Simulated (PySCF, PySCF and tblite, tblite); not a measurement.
# C₂H₅NSe: a path driven as rotation about a bond, and NMR exchange, part 3 of 3

PySCF and tblite. Atoms count from 0. The steps go on from the part before.

## Step 17: Shieldings, start: PBE0/pcSseg-1

The job: settings as JSON, then the geometry in Å.

```
{"job": {"kind": "nmr", "xc": "PBE0", "basis": "pcSseg-1", "scf": {"guess": "huckel", "damp": 0.2}, "pop": false}, "charge": 0, "multiplicity": 1}
C     -1.171350     0.098675     0.051115
N      0.183972    -0.289699     0.328120
C      1.257215     0.115700    -0.331608
Se     2.915187    -0.392966     0.048192
H     -1.776674    -0.777102    -0.193739
H     -1.186798     0.786044    -0.792673
H     -1.611595     0.593440     0.919887
H      0.335335    -0.931407     1.096497
H      1.068271     0.803310    -1.150971
```

The program printed:

```text
damping 0.20 in the first 6 cycles
final grid: 73344 points
cycle   1  E = -2528.4623392206  dE =  4.246e+00  |g| = 4.593e+00  |ddm| = 6.595e+00
cycle   2  E = -2504.6275899222  dE =  2.383e+01  |g| = 7.603e+00  |ddm| = 1.809e+01
cycle   3  E = -2373.1966253434  dE =  1.314e+02  |g| = 1.826e+01  |ddm| = 2.062e+01
cycle   4  E = -2373.5285898382  dE = -3.320e-01  |g| = 2.632e+01  |ddm| = 2.377e+01
cycle   5  E = -2097.0685983618  dE =  2.765e+02  |g| = 2.133e+01  |ddm| = 3.026e+01
cycle   6  E = -2279.0398741861  dE = -1.820e+02  |g| = 3.578e+01  |ddm| = 4.028e+01
cycle   7  E = -1998.0932305060  dE =  2.809e+02  |g| = 2.715e+01  |ddm| = 4.129e+01
cycle   8  E = -2408.3812752705  dE = -4.103e+02  |g| = 2.476e+01  |ddm| = 2.808e+01
cycle   9  E = -2493.6725853532  dE = -8.529e+01  |g| = 1.221e+01  |ddm| = 1.596e+01
cycle  10  E = -2506.3123626627  dE = -1.264e+01  |g| = 6.599e+00  |ddm| = 2.450e+01
cycle  11  E = -2491.6949137824  dE =  1.462e+01  |g| = 7.603e+00  |ddm| = 2.087e+01
cycle  12  E = -2532.7860876329  dE = -4.109e+01  |g| = 2.770e+00  |ddm| = 1.289e+01
cycle  13  E = -2532.7347468905  dE =  5.134e-02  |g| = 2.633e+00  |ddm| = 5.724e+00
cycle  14  E = -2534.7761174099  dE = -2.041e+00  |g| = 3.085e-01  |ddm| = 2.690e+00
cycle  15  E = -2534.7838445328  dE = -7.727e-03  |g| = 2.603e-01  |ddm| = 7.007e-01
cycle  16  E = -2534.7995426880  dE = -1.570e-02  |g| = 5.202e-02  |ddm| = 3.581e-01
cycle  17  E = -2534.8002546142  dE = -7.119e-04  |g| = 1.025e-02  |ddm| = 6.421e-02
cycle  18  E = -2534.8002823631  dE = -2.775e-05  |g| = 3.026e-03  |ddm| = 9.497e-03
cycle  19  E = -2534.8002845443  dE = -2.181e-06  |g| = 1.420e-03  |ddm| = 4.949e-03
cycle  20  E = -2534.8002849487  dE = -4.044e-07  |g| = 4.246e-04  |ddm| = 1.406e-03
cycle  21  E = -2534.8002850088  dE = -6.007e-08  |g| = 7.200e-05  |ddm| = 6.051e-04
cycle  22  E = -2534.8002850101  dE = -1.330e-09  |g| = 2.730e-05  |ddm| = 1.127e-04
cycle  23  E = -2534.8002850103  dE = -1.837e-10  |g| = 3.398e-06  |ddm| = 3.229e-05
converged SCF energy = -2534.8002850103

GIAO shielding tensors (ppm)
atom      isotropic    diamagn.    paramagn.     s11        s22        s33       span
  0 C      148.985     245.500     -96.515    128.143    131.083    187.727     59.584
  1 N      102.532     325.112    -222.580    -30.264    146.886    190.974    221.238
  2 C      -26.003     253.271    -279.274   -199.929      4.592    117.329    317.259
  3 Se     984.217    2998.316   -2014.099    243.322    927.460   1781.868   1538.546
  4 H       28.397      28.653      -0.256     23.923     26.464     34.806     10.882
  5 H       28.336      29.696      -1.360     25.088     27.677     32.243      7.156
  6 H       28.398      28.654      -0.257     23.924     26.463     34.805     10.881
  7 H       24.856      32.892      -8.036     19.724     25.859     28.986      9.262
  8 H       22.118      29.852      -7.734     15.849     19.444     31.060     15.211
```

Run time: 15 s. Hardware: 1 thread of Arm Neoverse N1, shared host; peak memory 0.56 GiB.

Key values: HOMO -5.67 eV, LUMO -0.95 eV; dipole 5.19 D.

## Step 18: Single-point energy, saddle of leg 1: PBE0/pcSseg-1

The job: settings as JSON, then the geometry in Å.

```
{"job": {"kind": "sp", "xc": "PBE0", "basis": "pcSseg-1", "scf": {"guess": "huckel", "damp": 0.2}, "pop": false}, "charge": 0, "multiplicity": 1}
C     -1.098359    -0.066036     0.014328
N      0.150047     0.432673     0.583213
C      1.256754     0.262736    -0.253768
Se     1.916584    -1.254624    -0.867338
H     -1.046445    -1.125159    -0.271101
H     -1.329078     0.522911    -0.872829
H     -1.890398     0.071402     0.746745
H      0.310882    -0.041289     1.470783
H      1.730014     1.197387    -0.550034
```

The program printed:

```text
damping 0.20 in the first 6 cycles
final grid: 73344 points
cycle   1  E = -2529.2285133806  dE =  3.461e+00  |g| = 4.544e+00  |ddm| = 6.539e+00
cycle   2  E = -2519.8769548130  dE =  9.352e+00  |g| = 5.848e+00  |ddm| = 1.658e+01
cycle   3  E = -2513.9252548500  dE =  5.952e+00  |g| = 8.434e+00  |ddm| = 1.709e+01
cycle   4  E = -2473.8169852021  dE =  4.011e+01  |g| = 1.013e+01  |ddm| = 1.829e+01
cycle   5  E = -2354.6526444492  dE =  1.192e+02  |g| = 2.049e+01  |ddm| = 2.317e+01
cycle   6  E = -2306.2292195884  dE =  4.842e+01  |g| = 2.562e+01  |ddm| = 3.277e+01
cycle   7  E = -2017.3685201880  dE =  2.889e+02  |g| = 2.618e+01  |ddm| = 3.518e+01
cycle   8  E = -2473.8907940710  dE = -4.565e+02  |g| = 1.506e+01  |ddm| = 2.323e+01
cycle   9  E = -2512.7592436967  dE = -3.887e+01  |g| = 5.161e+00  |ddm| = 3.255e+01
cycle  10  E = -2487.3366987115  dE =  2.542e+01  |g| = 7.965e+00  |ddm| = 3.186e+01
cycle  11  E = -2528.9557354736  dE = -4.162e+01  |g| = 3.800e+00  |ddm| = 9.750e+00
cycle  12  E = -2533.2657808066  dE = -4.310e+00  |g| = 1.901e+00  |ddm| = 5.969e+00
cycle  13  E = -2533.8946662723  dE = -6.289e-01  |g| = 1.788e+00  |ddm| = 2.789e+00
cycle  14  E = -2534.7254145247  dE = -8.307e-01  |g| = 3.960e-01  |ddm| = 1.508e+00
cycle  15  E = -2534.7154601019  dE =  9.954e-03  |g| = 3.626e-01  |ddm| = 5.191e-01
cycle  16  E = -2534.7553969872  dE = -3.994e-02  |g| = 1.197e-01  |ddm| = 5.448e-01
cycle  17  E = -2534.7580372232  dE = -2.640e-03  |g| = 4.656e-02  |ddm| = 9.853e-02
cycle  18  E = -2534.7585303501  dE = -4.931e-04  |g| = 1.454e-02  |ddm| = 4.017e-02
cycle  19  E = -2534.7585690210  dE = -3.867e-05  |g| = 1.741e-03  |ddm| = 1.208e-02
cycle  20  E = -2534.7585696717  dE = -6.508e-07  |g| = 5.316e-04  |ddm| = 2.320e-03
cycle  21  E = -2534.7585697720  dE = -1.002e-07  |g| = 8.057e-05  |ddm| = 8.579e-04
cycle  22  E = -2534.7585697763  dE = -4.311e-09  |g| = 2.069e-05  |ddm| = 2.083e-04
cycle  23  E = -2534.7585697770  dE = -6.689e-10  |g| = 7.346e-06  |ddm| = 9.520e-05
converged SCF energy = -2534.7585697770
```

It took 9.8 s on 1 thread of Arm Neoverse N1, shared host; peak memory 0.52 GiB.

Key values: HOMO -6.42 eV, LUMO -2.62 eV; dipole 1.52 D.

## Step 19: Shieldings, end: PBE0/pcSseg-1

The job: settings as JSON, then the geometry in Å.

```
{"job": {"kind": "nmr", "xc": "PBE0", "basis": "pcSseg-1", "scf": {"guess": "huckel", "damp": 0.2}, "pop": false}, "charge": 0, "multiplicity": 1}
C     -1.096982    -0.248381     0.047180
N      0.176051     0.221576     0.523203
C      1.301939     0.217935    -0.181098
Se     1.529729    -0.352671    -1.847913
H     -1.452284    -1.075312     0.664583
H     -0.978856    -0.592332    -0.978696
H     -1.833113     0.556916     0.074042
H      0.196486     0.576449     1.469076
H      2.160487     0.615962     0.352474
```

The program printed:

```text
damping 0.20 in the first 6 cycles
final grid: 73344 points
cycle   1  E = -2528.7724828370  dE =  3.965e+00  |g| = 4.631e+00  |ddm| = 7.024e+00
cycle   2  E = -2513.4562605106  dE =  1.532e+01  |g| = 6.592e+00  |ddm| = 1.681e+01
cycle   3  E = -2377.4066815146  dE =  1.360e+02  |g| = 1.866e+01  |ddm| = 2.240e+01
cycle   4  E = -2378.8266808733  dE = -1.420e+00  |g| = 2.610e+01  |ddm| = 2.628e+01
cycle   5  E = -2113.5064684242  dE =  2.653e+02  |g| = 2.091e+01  |ddm| = 3.379e+01
cycle   6  E = -2226.1925625735  dE = -1.127e+02  |g| = 3.565e+01  |ddm| = 4.504e+01
cycle   7  E = -1999.6545852327  dE =  2.265e+02  |g| = 2.872e+01  |ddm| = 4.138e+01
cycle   8  E = -2422.9244076723  dE = -4.233e+02  |g| = 2.198e+01  |ddm| = 2.797e+01
cycle   9  E = -2523.4190472790  dE = -1.005e+02  |g| = 6.912e+00  |ddm| = 3.073e+01
cycle  10  E = -2524.4367044272  dE = -1.018e+00  |g| = 5.861e+00  |ddm| = 2.430e+01
cycle  11  E = -2532.5831974747  dE = -8.146e+00  |g| = 3.083e+00  |ddm| = 6.112e+00
cycle  12  E = -2533.5773788144  dE = -9.942e-01  |g| = 1.723e+00  |ddm| = 6.280e+00
cycle  13  E = -2534.5402793457  dE = -9.629e-01  |g| = 8.758e-01  |ddm| = 5.571e+00
cycle  14  E = -2534.7663765189  dE = -2.261e-01  |g| = 3.782e-01  |ddm| = 1.424e+00
cycle  15  E = -2534.7954370142  dE = -2.906e-02  |g| = 1.503e-01  |ddm| = 4.307e-01
cycle  16  E = -2534.8013699477  dE = -5.933e-03  |g| = 2.759e-02  |ddm| = 1.524e-01
cycle  17  E = -2534.8015507897  dE = -1.808e-04  |g| = 7.522e-03  |ddm| = 2.489e-02
cycle  18  E = -2534.8015664640  dE = -1.567e-05  |g| = 3.078e-03  |ddm| = 1.098e-02
cycle  19  E = -2534.8015687170  dE = -2.253e-06  |g| = 7.077e-04  |ddm| = 2.603e-03
cycle  20  E = -2534.8015688328  dE = -1.158e-07  |g| = 1.353e-04  |ddm| = 8.195e-04
cycle  21  E = -2534.8015688371  dE = -4.321e-09  |g| = 2.801e-05  |ddm| = 1.861e-04
cycle  22  E = -2534.8015688373  dE = -1.764e-10  |g| = 8.669e-06  |ddm| = 3.406e-05
converged SCF energy = -2534.8015688373

GIAO shielding tensors (ppm)
atom      isotropic    diamagn.    paramagn.     s11        s22        s33       span
  0 C      156.625     246.206     -89.581    127.630    159.984    182.260     54.630
  1 N       97.147     325.342    -228.195    -37.680    144.401    184.719    222.399
  2 C      -23.680     251.850    -275.530   -200.898      3.755    126.102    327.000
  3 Se    1044.015    2999.133   -1955.118    -44.643   1012.848   2163.840   2208.483
  4 H       28.973      28.860       0.113     24.080     26.910     35.929     11.849
  5 H       25.848      28.398      -2.550     19.381     27.763     30.400     11.019
  6 H       28.971      28.890       0.082     24.073     26.933     35.908     11.834
  7 H       25.457      32.724      -7.267     19.332     25.617     31.421     12.089
  8 H       21.767      28.611      -6.844     16.563     17.716     31.021     14.457
```

Wall time 15 s (1 thread of Arm Neoverse N1, shared host); peak memory 0.56 GiB.

Key values: HOMO -5.68 eV, LUMO -0.92 eV; dipole 4.83 D.

## Step 20: Single-point energy: PBE0/pcSseg-1

The job: settings as JSON, then the geometry in Å.

```
{"job": {"kind": "sp", "xc": "PBE0", "basis": "pcSseg-1", "scf": {"guess": "huckel", "damp": 0.2}, "pop": false}, "charge": 0, "multiplicity": 1}
C      0.473773     1.055475     1.845681
N      0.140102     0.448154     0.563025
C      1.254275     0.309015    -0.271628
Se     1.882796    -1.255314    -0.732053
H      0.946029     2.043188     1.748751
H      1.160923     0.390469     2.367914
H     -0.437602     1.149707     2.431817
H     -0.572740     1.008436     0.098793
H      1.757173     1.222092    -0.612709
```

The program printed:

```text
damping 0.20 in the first 6 cycles
final grid: 73344 points
cycle   1  E = -2529.0847775535  dE =  3.587e+00  |g| = 4.553e+00  |ddm| = 6.916e+00
cycle   2  E = -2519.5722204961  dE =  9.513e+00  |g| = 6.235e+00  |ddm| = 1.692e+01
cycle   3  E = -2499.4453405904  dE =  2.013e+01  |g| = 1.071e+01  |ddm| = 1.750e+01
cycle   4  E = -2447.0551105043  dE =  5.239e+01  |g| = 1.388e+01  |ddm| = 2.048e+01
cycle   5  E = -2164.6393860618  dE =  2.824e+02  |g| = 2.214e+01  |ddm| = 2.662e+01
cycle   6  E = -2286.5236945995  dE = -1.219e+02  |g| = 3.200e+01  |ddm| = 3.555e+01
cycle   7  E = -2009.6603005315  dE =  2.769e+02  |g| = 2.647e+01  |ddm| = 3.753e+01
cycle   8  E = -2426.6236508621  dE = -4.170e+02  |g| = 2.139e+01  |ddm| = 2.530e+01
cycle   9  E = -2517.4580642167  dE = -9.083e+01  |g| = 7.993e+00  |ddm| = 2.231e+01
cycle  10  E = -2505.3437123075  dE =  1.211e+01  |g| = 8.372e+00  |ddm| = 2.341e+01
cycle  11  E = -2527.0153262000  dE = -2.167e+01  |g| = 3.888e+00  |ddm| = 1.478e+01
cycle  12  E = -2514.3897959618  dE =  1.263e+01  |g| = 6.673e+00  |ddm| = 1.749e+01
cycle  13  E = -2523.5649982463  dE = -9.175e+00  |g| = 5.179e+00  |ddm| = 1.249e+01
cycle  14  E = -2531.8091071269  dE = -8.244e+00  |g| = 2.787e+00  |ddm| = 8.978e+00
cycle  15  E = -2534.3105852596  dE = -2.501e+00  |g| = 1.120e+00  |ddm| = 6.131e+00
cycle  16  E = -2534.6541766467  dE = -3.436e-01  |g| = 5.928e-01  |ddm| = 2.621e+00
cycle  17  E = -2534.6519504643  dE =  2.226e-03  |g| = 5.553e-01  |ddm| = 9.927e-01
cycle  18  E = -2534.7533613830  dE = -1.014e-01  |g| = 1.084e-01  |ddm| = 7.439e-01
cycle  19  E = -2534.7556891450  dE = -2.328e-03  |g| = 5.624e-02  |ddm| = 1.303e-01
cycle  20  E = -2534.7564649862  dE = -7.758e-04  |g| = 1.871e-02  |ddm| = 7.396e-02
cycle  21  E = -2534.7565398675  dE = -7.488e-05  |g| = 4.692e-03  |ddm| = 1.794e-02
cycle  22  E = -2534.7565434614  dE = -3.594e-06  |g| = 1.131e-03  |ddm| = 4.290e-03
cycle  23  E = -2534.7565438497  dE = -3.883e-07  |g| = 2.762e-04  |ddm| = 1.577e-03
cycle  24  E = -2534.7565438736  dE = -2.382e-08  |g| = 6.060e-05  |ddm| = 3.806e-04
cycle  25  E = -2534.7565438747  dE = -1.130e-09  |g| = 2.038e-05  |ddm| = 1.168e-04
cycle  26  E = -2534.7565438749  dE = -2.265e-10  |g| = 3.266e-06  |ddm| = 5.040e-05
converged SCF energy = -2534.7565438749
```

Run time: 11 s. Hardware: 1 thread of Arm Neoverse N1, shared host; peak memory 0.53 GiB.

Key values: HOMO -6.21 eV, LUMO -2.45 eV; dipole 2.90 D.

## Step 21: Second level: PBE0/pcSseg-1 + D3(BJ)

The job: settings as JSON, then the geometry in Å.

```
{"job": {"smiles": "CNC=[Se]", "charge": 0, "mult": 1, "motion": "rotation", "what": "amide", "atoms": [2, 1], "drives": [{"terms": [["t", [3, 2, 1, 0], 0.25], ["t", [3, 2, 1, 7], 0.25], ["t", [8, 2, 1, 0], 0.25], ["t", [8, 2, 1, 7], 0.25]], "by": 180, "n": 12}], "flip": [2, 1], "study": "path", "level": {"kind": "nmr", "xc": "PBE0", "basis": "pcSseg-1", "wide": true, "scf": {"guess": "huckel", "damp": 0.2}}, "fields": [90, 200, 500], "first": 5, "seed": 939, "kind": "pathvar"}, "charge": 0, "multiplicity": 1}
C     -1.171350     0.098675     0.051115
N      0.183972    -0.289699     0.328120
C      1.257215     0.115700    -0.331608
Se     2.915187    -0.392966     0.048192
H     -1.776674    -0.777102    -0.193739
H     -1.186798     0.786044    -0.792673
H     -1.611595     0.593440     0.919887
H      0.335335    -0.931407     1.096497
H      1.068271     0.803310    -1.150971
```

The program printed:

```text
stationary points (kcal/mol above the start)
  n  kind          group   xTB      DFT    lowest mode
  0  minimum      Cs       0.00     0.00     102.1
  1  saddle       C1      22.21    25.90    -416.2
  2  saddle       C1      22.88    27.32    -332.2
  3  minimum      Cs       1.18    -1.04      56.2

GFN2-xTB energies: T/K, barrier G, reaction G (kcal/mol), k forward, k back (1/s)
 150.00    21.51     1.10   3.38e-19   1.36e-17
 200.00    21.59     1.11   2.69e-11   4.35e-10
 250.00    21.69     1.12   1.53e-06   1.45e-05
 298.15    21.80     1.13    0.00183     0.0124
 350.00    21.93     1.15      0.433       2.27
 400.00    22.07     1.18       22.2       97.5
 500.00    22.36     1.22   5.61e+03   1.93e+04

PBE0/pcSseg-1 + D3(BJ) energies: T/K, barrier G, reaction G (kcal/mol), k forward, k back (1/s)
 150.00    25.20    -1.12   1.22e-24   2.83e-26
 200.00    25.28    -1.12   2.04e-15   1.23e-16
 250.00    25.38    -1.10   7.22e-10   7.81e-11
 298.15    25.50    -1.09   2.84e-06   4.52e-07
 350.00    25.63    -1.07    0.00168   0.000362
 400.00    25.76    -1.05      0.168     0.0451
 500.00    26.06    -1.00        109       39.9
```

It took 2.4 min on 1 thread of Arm Neoverse N1, shared host; peak memory 0.61 GiB. This counts the runs that the step sums up.

Barriers by level (kcal/mol; entropies in cal/(mol K)). Zero-point and thermal terms come from xTB in every row. ΔG‡ leaves symmetry out; the rate counts equivalent paths (a factor of 2) and all 2 saddles; effective ΔG‡, where given, is the barrier that would give that rate by Eyring's equation alone:

```tsv
level	ΔE‡	with zero-point	ΔH‡	ΔS‡	ΔG‡ (298 K)	ΔE of reaction	k at 298 K (1/s)	effective ΔG‡
GFN2-xTB	22.21	21.42	20.93	-2.9	21.80	1.18	0.0018	21.19
PBE0/pcSseg-1 + D3(BJ)	25.90	25.12	24.62	-2.9	25.50	-1.04	2.8e-06	25.02
```

## Step 22: Results

The summary covers parts 1 to 3.

| quantity | value |
| --- | --- |
| barrier (PBE0/pcSseg-1 + D3(BJ)) | ΔE‡ 25.9, ΔG‡(298 K) 25.5 kcal/mol |
| barrier (GFN2-xTB) | ΔE‡ 22.2 kcal/mol |
| rate at 298 K | 2.8e-06 s⁻¹ |
| end of the path | -1.0 kcal/mol from the start |

DFT puts the top 25.9 kcal/mol above the start (xTB: 22.2); the rate from the DFT barrier is 2.8e-06 s⁻¹ at 298 K. An error of 1.4 kcal/mol changes that rate tenfold.
